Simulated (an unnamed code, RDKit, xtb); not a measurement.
**C6H8O2: ranking a sample of isomers**

A sample of isomers of C6H8O2 is drawn. Aim: find which of them has the lowest free energy at 298.15 K, then its properties. The sample is small against all isomers, and the most stable one of this formula need not be in it.

The funnel: GFN2-xTB relaxations, single points with a density functional, relaxations at r2SCAN-D4/def2-SVP, harmonic vibrations (at GFN2-xTB), and a last energy at a higher level. All values are calculated.

## Step 1: Possible bonding patterns

Isomers were taken from a list of plausible structures; this is a sample, not all of them. That gives 14 candidates.

| label | SMILES | spin |
| --- | --- | --- |
| c006 | C=C1CO[C@]1(C)C=O | singlet |
| c119 | COC[C@@H]1C=CC1=O | singlet |
| c182 | C=CC(C=C)OC=O | singlet |
| c319 | O=C(O)[C@@H]1C=CCC1 | singlet |
| c350 | COc1ccc(C)o1 | singlet |
| c431 | C=C/C=C\CC(=O)O | singlet |
| c531 | C[C@H](C(=O)O)C1=CC1 | singlet |
| c537 | C[C@]1(C=O)CCC1=O | singlet |
| c711 | C[C@@H]1CCC(=O)C1=O | singlet |
| c735 | O=CCC1CC(=O)C1 | singlet |
| c772 | CCC1=COC=CO1 | singlet |
| c791 | OCC1=COC=CC1 | singlet |
| c861 | COCc1ccco1 | singlet |
| c912 | O=C1C=C[C@H](O)CC1 | singlet |

Candidates are built by distance geometry, with a force field where one applies, in up to four conformers (letters a to d).

Q: Predict the outcome of this search (final energies at CCSD(T)/def2-SVP + MP2/def2-TZVPP - MP2/def2-SVP).

| quantity | value |
| --- | --- |
| lowest structure found | O=C(O)[C@@H]1C=CCC1, singlet |
| next finalist | C[C@@H]1CCC(=O)C1=O, singlet, 11.2 kcal/mol higher in G |
| share at equilibrium, among the finalists | 100.0 % |

`O=C(O)[C@@H]1C=CCC1` comes out lowest. The margin of 11.2 kcal/mol over the next finalist is beyond the usual error of the last level; it says nothing of structures that weren't ranked. GFN2-xTB, r2SCAN-D4/def2-SVP, r2SCAN-D4/def2-SVP, relaxed, HF/def2-SVP and MP2/def2-SVP already put its bonding pattern lowest among the structures in one piece; HF/STO-3G favours the singlet C[C@@H]1CCC(=O)C1=O. 9 minima inside the window were never screened. The search is not exhaustive (a finite list of starts, one conformer a finalist), so a lower isomer can't be ruled out. Only 14 drawn patterns were tried, so whole families of isomers are missing, and the result ranks this sample alone.
